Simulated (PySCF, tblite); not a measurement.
# C4H3GeS radical: geometry, infrared bands and EPR parameters

Aim: predict the infrared bands and EPR parameters of C4H3GeS radical (`[C]#C[C]([GeH3])=C=S`).

The runs use tblite 0.8.0 and PySCF 2.14.0, with density-fitted response routines of our own; the level of theory stands in each step. All values are computed, except where a source is named. Atoms count from 0, in the outputs and in this text.

### 1 The molecule as given

9 atoms, charge 0, multiplicity 2; geometry from: force field or distance geometry start.

Bonds of the start (Å): C0–C1 1.21, C1–C2 1.44, C2–Ge3 1.91, C2–C4 1.31, C4–S5 1.62, Ge3–H6 1.56, Ge3–H7 1.55, Ge3–H8 1.55.

### 2 Geometry optimisation with GFN2-xTB

What the job is given:

```
{"job": {"kind": "relax", "xc": "GFN2-xTB", "basis": "xTB"}, "charge": 0, "multiplicity": 2}
C     -2.062000    -2.101000     0.389200
C     -1.388200    -1.119500     0.200200
C     -0.554400     0.031300    -0.001000
Ge     1.345600    -0.119800     0.003800
C     -1.117100     1.195000    -0.202800
S     -1.802700     2.633600    -0.467600
H      1.804300    -0.661400     1.388600
H      1.995800     1.264800    -0.237800
H      1.792200    -1.117000    -1.097800
```

Started as:

```bash
> OMP_NUM_THREADS=1 python probes_run.py task.json out
```

The driver reads the jobs from task.json and runs them one after another.

The program printed:

```text
step      E/eV     max force
  0    -408.42586    2.447
  1    -408.57741    1.121
  2    -408.60790    0.454
  3    -408.61758    0.287
  4    -408.62354    0.276
  5    -408.62981    0.328
  6    -408.63654    0.405
  7    -408.64555    0.695
  8    -408.65740    0.491
  9    -408.68318    0.375
 10    -408.69046    0.306
 11    -408.69806    0.254
 12    -408.70137    0.275
 13    -408.70395    0.184
 14    -408.70567    0.128
 15    -408.70748    0.182
 16    -408.70948    0.179
 17    -408.71103    0.123
 18    -408.71192    0.093
 19    -408.71267    0.083
 20    -408.71393    0.140
 21    -408.71536    0.155
 22    -408.71645    0.099
 23    -408.71710    0.100
 24    -408.71766    0.084
 25    -408.71839    0.117
 26    -408.71929    0.106
 27    -408.71989    0.062
 28    -408.72017    0.057
 29    -408.72036    0.047
 30    -408.72060    0.076
 31    -408.72089    0.064
 32    -408.72110    0.056
 33    -408.72119    0.022
 34    -408.72122    0.020
 35    -408.72124    0.021
 36    -408.72129    0.021
 37    -408.72133    0.016
 38    -408.72135    0.009
```

Relaxation path: (not every step is listed)

| step | energy from step 0 (eV) | largest force (eV/Å) |
| --- | --- | --- |
| 0 | 0.0000 | 2.4465 |
| 1 | -0.1515 | 1.1214 |
| 2 | -0.1820 | 0.4537 |
| 3 | -0.1917 | 0.2871 |
| 4 | -0.1977 | 0.2760 |
| 5 | -0.2040 | 0.3280 |
| 6 | -0.2107 | 0.4048 |
| 7 | -0.2197 | 0.6953 |
| 8 | -0.2315 | 0.4907 |
| 10 | -0.2646 | 0.3059 |
| 12 | -0.2755 | 0.2748 |
| 14 | -0.2798 | 0.1279 |
| 16 | -0.2836 | 0.1788 |
| 18 | -0.2861 | 0.0930 |
| 20 | -0.2881 | 0.1396 |
| 22 | -0.2906 | 0.0993 |
| 24 | -0.2918 | 0.0844 |
| 26 | -0.2934 | 0.1057 |
| 28 | -0.2943 | 0.0569 |
| 30 | -0.2947 | 0.0761 |
| 32 | -0.2952 | 0.0561 |
| 33 | -0.2953 | 0.0224 |
| 34 | -0.2954 | 0.0197 |
| 35 | -0.2954 | 0.0211 |
| 36 | -0.2954 | 0.0213 |
| 37 | -0.2955 | 0.0156 |
| 38 | -0.2955 | 0.0094 |

Distances of close pairs at the start and the end, largest changes first:

| bond | before (Å) | after (Å) | change (Å) |
| --- | --- | --- | --- |
| C2–Ge3 | 1.906 | 1.983 | +0.077 |
| Ge3–H6 | 1.556 | 1.492 | -0.064 |
| C4–S5 | 1.615 | 1.556 | -0.059 |
| Ge3–H8 | 1.552 | 1.494 | -0.057 |
| Ge3–H7 | 1.549 | 1.497 | -0.052 |
| C1–C2 | 1.435 | 1.404 | -0.031 |
| C0–C1 | 1.205 | 1.225 | +0.020 |
| C2–C4 | 1.308 | 1.305 | -0.003 |

The end geometry stands in the next job.

### 3 Harmonic vibrations with GFN2-xTB

What the job is given:

```
{"job": {"kind": "ir", "xc": "GFN2-xTB", "basis": "xTB"}, "charge": 0, "multiplicity": 2}
C     -1.893855    -2.104857     0.575435
C     -1.325795    -1.173090     0.018139
C     -0.633346     0.042910    -0.100208
Ge     1.340159    -0.124067     0.007477
C     -1.163145     1.230512    -0.211153
S     -1.700405     2.677613    -0.409579
H      1.666076    -0.663953     1.360172
H      1.966912     1.216358    -0.216603
H      1.756962    -1.095432    -1.048859
```

The program printed:

```text
mode    cm-1     km/mol
  1      56.4      0.05
  2      65.3      0.09
  3      99.9      1.59
  4     143.3      1.88
  5     271.2      4.96
  6     311.9      5.19
  7     356.2     23.06
  8     391.4      7.48
  9     477.6     17.90
 10     511.7     62.17
 11     530.9     65.92
 12     737.4    501.53
 13     809.5    114.33
 14     827.1    109.76
 15     872.9     25.82
 16    1130.3     29.37
 17    1758.7    945.89
 18    1903.6    478.26
 19    1983.9     84.95
 20    2075.7    357.26
 21    2087.5    361.03
```

Which atoms move in the most intense modes:

| cm⁻¹ | km/mol | atoms |
| --- | --- | --- |
| 737 | 501.5 | H7 34 %, H6 32 %, H8 31 % |
| 810 | 114.3 | H7 56 %, H6 24 %, H8 19 % |
| 827 | 109.8 | H8 47 %, H6 39 %, H7 10 % |
| 1759 | 945.9 | C4 57 %, C2 30 % |
| 1904 | 478.3 | C1 50 %, C0 38 % |
| 1984 | 85.0 | H7 47 %, H8 29 %, H6 23 % |
| 2076 | 357.3 | H8 51 %, H7 45 % |
| 2088 | 361.0 | H6 73 %, H8 19 % |

### 4 g tensor and hyperfine couplings: B3LYP/def2-TZVP-core+pcH-1

Same as in step 3 but for these lines:

```diff
@@ -1,2 +1,2 @@
-{"job": {"kind": "ir", "xc": "GFN2-xTB", "basis": "xTB"}, "charge": 0, "multiplicity": 2}
+{"job": {"kind": "epr", "basis": "pcH-1"}, "charge": 0, "multiplicity": 2}
 C     -1.893855    -2.104857     0.575435
```

With the program's defaults for keys left out, this is: UKS B3LYP, def2-TZVP-core on Ge, pcH-1 on C H S, non-relativistic, mean-field spin-orbit, GIAO.

The program printed:

```text
UKS, coarse grid
  cycle   1  E = -2629.10026999  |g| = 1.37e+00
  cycle   2  E = -2625.50307217  |g| = 2.04e+00
  cycle   3  E = -2627.00667889  |g| = 1.81e+00
  cycle   4  E = -2629.06040187  |g| = 5.08e-01
  cycle   5  E = -2629.23162667  |g| = 2.14e-01
  cycle   6  E = -2629.24771970  |g| = 2.12e-01
  cycle   7  E = -2629.27172270  |g| = 5.94e-02
  cycle   8  E = -2629.27323454  |g| = 4.07e-02
  cycle   9  E = -2629.27438241  |g| = 1.98e-02
  cycle  10  E = -2629.27485369  |g| = 1.36e-02
  cycle  11  E = -2629.27508564  |g| = 4.91e-03
  cycle  12  E = -2629.27514449  |g| = 3.15e-03
  cycle  13  E = -2629.27517013  |g| = 2.65e-03
  cycle  14  E = -2629.27519104  |g| = 1.23e-03
  cycle  15  E = -2629.27519591  |g| = 5.88e-04
UKS, final grid
  cycle   1  E = -2629.27518954  |g| = 6.67e-04
  cycle   2  E = -2629.27518903  |g| = 1.49e-03
  cycle   3  E = -2629.27519011  |g| = 2.88e-04
  cycle   4  E = -2629.27519022  |g| = 2.40e-04
  cycle   5  E = -2629.27519045  |g| = 1.43e-04
  cycle   6  E = -2629.27519051  |g| = 8.77e-05
  cycle   7  E = -2629.27519053  |g| = 3.01e-05
  cycle   8  E = -2629.27519053  |g| = 2.05e-05
E = -2629.27519053 Eh   <S^2> = 0.7703 (exact 0.7500)
g shifts (ppm)      1          2          3
  rmc          -168       -168       -168
  gc             21          5         32
  oz_so       -3216        749       3574
  total       -3362        586       3439
hyperfine (MHz)  atom isotope    a_iso     a_fc   dipolar eigenvalues
    0   13C     136.61     136.71    -55.96    -36.47     92.43
    1   13C      18.99      18.84    -29.83    -19.37     49.20
    2   13C      -2.63      -2.67     -6.24     -4.07     10.31
    3  73Ge       2.47       2.50     -0.26     -0.20      0.45
    4   13C       3.03       3.40    -15.00    -11.57     26.57
    5   33S       3.61       3.93    -21.44    -19.15     40.59
    6    1H       2.94       2.94     -1.29     -0.68      1.97
    7    1H      -1.01      -1.01     -1.01     -0.70      1.70
    8    1H      -0.69      -0.69     -1.26     -0.65      1.91
```

Run time: 2.5 min. Hardware: 1 thread of Arm Neoverse V1, shared host; peak memory 1.1 GiB.

Principal g values 1.99896, 2.00291, 2.00576; g(iso) = 2.00254, against 2.00232 for a free electron.

Mean a(iso) over the nuclei that a row names, and the largest dipolar term of the row (other rows stand at the frozen geometry):

| nuclei | isotope | a(iso) (MHz) | a(iso) (G, at g = 2.0023) | largest dipolar term (MHz) |
| --- | --- | --- | --- | --- |
| C0 | 13C | 136.6 | 48.7 | 92.4 |
| C1 | 13C | 19.0 | 6.8 | 49.2 |
| S5 | 33S | 3.6 | 1.3 | 40.6 |
| C4 | 13C | 3.0 | 1.1 | 26.6 |
| C2 | 13C | -2.6 | -0.9 | 10.3 |
| Ge3 | 73Ge | 2.5 | 0.9 | 0.5 |
| H6, H7, H8 | 1H | 0.4 | 0.1 | 2.0 |

Mulliken spin populations:

| atom | value (e) |
| --- | --- |
| C0 | 0.43 |
| C1 | 0.22 |
| C2 | 0.03 |
| Ge3 | -0.01 |
| C4 | 0.11 |
| S5 | 0.22 |
| H6 | 0.00 |
| H7 | 0.00 |
| H8 | 0.00 |

Orbitals, density, ELF and potential are computed afterwards from the orbital file.

ELF in a plane through or near 7 of the atoms.

Ten even steps from ' ' (0.00) to '@' (1.00):
```
                                                        
                                                        
                                      ....              
                                ..::--==++--::..        
              ==##@@@@##        --++##%%%%%%##==::      
          ..++@@@@@@@@@@++    ..==**##::..==%%##++..    
          ..++@@@@@@@@@@##..  ..++##**--##..**%%**::    
            ::**%%@@%%##==..  ::++++##%%**##%%##++::    
            ..::--..::..::----++++..++####****++--..    
            ..::..******::%%##==##%%++++++--::::..      
            ::----::--::==%%--++::++--                  
            ..::----::....::##%%%%##==..                
              ......      ::**--::--##**==..            
                        --**%%##==##%%**++::..          
                      ..==++####::::****++--..          
                        --++####++**%%%%##--..          
                        ..==##%%@@@@@@%%##::            
                          ::**%%@@@@%%##==              
                            ..::====--..                
                                                        
```
The map spans 10.1 Å across and 10.5 Å up, centred on the molecule. Atoms in the plane (x, y in Å): C0 (1.1, -2.7), C1 (0.9, -1.5), C2 (0.6, -0.1), Ge3 (-1.3, 0.3), C4 (1.5, 0.8), S5 (2.5, 2.1), H7 (-1.5, 1.8).

log10 of the density (e/Å³) in the same plane.

Ten even steps from ' ' (-4.0) to '@' (2.9):
```
                                                        
                                    ........            
                                ..::::::::::::....      
              ..................::::----------::::..    
          ....::::----::::::::::----==++++++==----::..  
        ..::::----======----::--====++****++++====--::..
      ....::--====++++++==------==++++##%%**++====--::..
      ....::--==++++++++========++++****++++++==--::::..
      ..::::--==++****++++==++++++**##++++====----::..  
      ..::----==++##@@##++++++******++++==------::....  
      ..::----==++******++++**##**++++==----::::..      
      ..::::--==============++****++++==--::::..        
      ....::::----------====++**##**++==--::::..        
          ....::::::::----==++******++====--::..        
              ......::::--==++++****++====--::..        
                    ..::----==++++++++====--::..        
                    ....::--==========----::..          
                      ..::::------------::::..          
                        ....::::::::::::..              
                            ..........                  
```
The map spans 10.1 Å across and 10.5 Å up, centred on the molecule. Atoms in the plane (x, y in Å): C0 (1.1, -2.7), C1 (0.9, -1.5), C2 (0.6, -0.1), Ge3 (-1.3, 0.3), C4 (1.5, 0.8), S5 (2.5, 2.1), H7 (-1.5, 1.8).

On the surface of density 0.002 e/bohr³ the electrostatic potential runs from -1.98 V near C0 to 1.61 V near H7.

The spin density lies nearest to C0 44 %; C1 20 %; S5 18 %; C4 11 %.

### 5 Results

```
                                                                  quantity                  value
                                 strongest single infrared mode (GFN2-xTB)  1759 cm⁻¹, 946 km/mol
                                              zero-point energy (GFN2-xTB)          24.9 kcal/mol
                                                            g(iso) (B3LYP)                2.00254
                                                                      ⟨S²⟩     0.770 (exact 0.75)
                                        largest a(iso) (averaged by class)   13C on C0, 136.6 MHz
potential on the surface of density 0.002 e/bohr³, 1st and 99th percentile     -1.98 V and 1.61 V
```

**Reading.** Over 38 steps the energy fell by 0.295 eV; of the close pairs, C2–Ge3 changed most, 1.906 to 1.983 Å. All 21 modes are real, so the xTB geometry is a minimum. The strongest single mode, at 1759 cm⁻¹, moves mainly C4 and C2. GFN2-xTB is a fitted tight-binding method: band positions and strengths are rough. Its intensities can rank the bands wrongly. The largest share of the spin, 0.43 e, sits on C0. The isotropic g lies 0.2 ppt above the free-electron value. The hyperfine terms hold no scalar relativity, which the heavier nuclei need. These values are for one conformer; the search (at its own cheap level) found 1 more, at 0.12 kcal/mol, and measured spectra average over such forms.
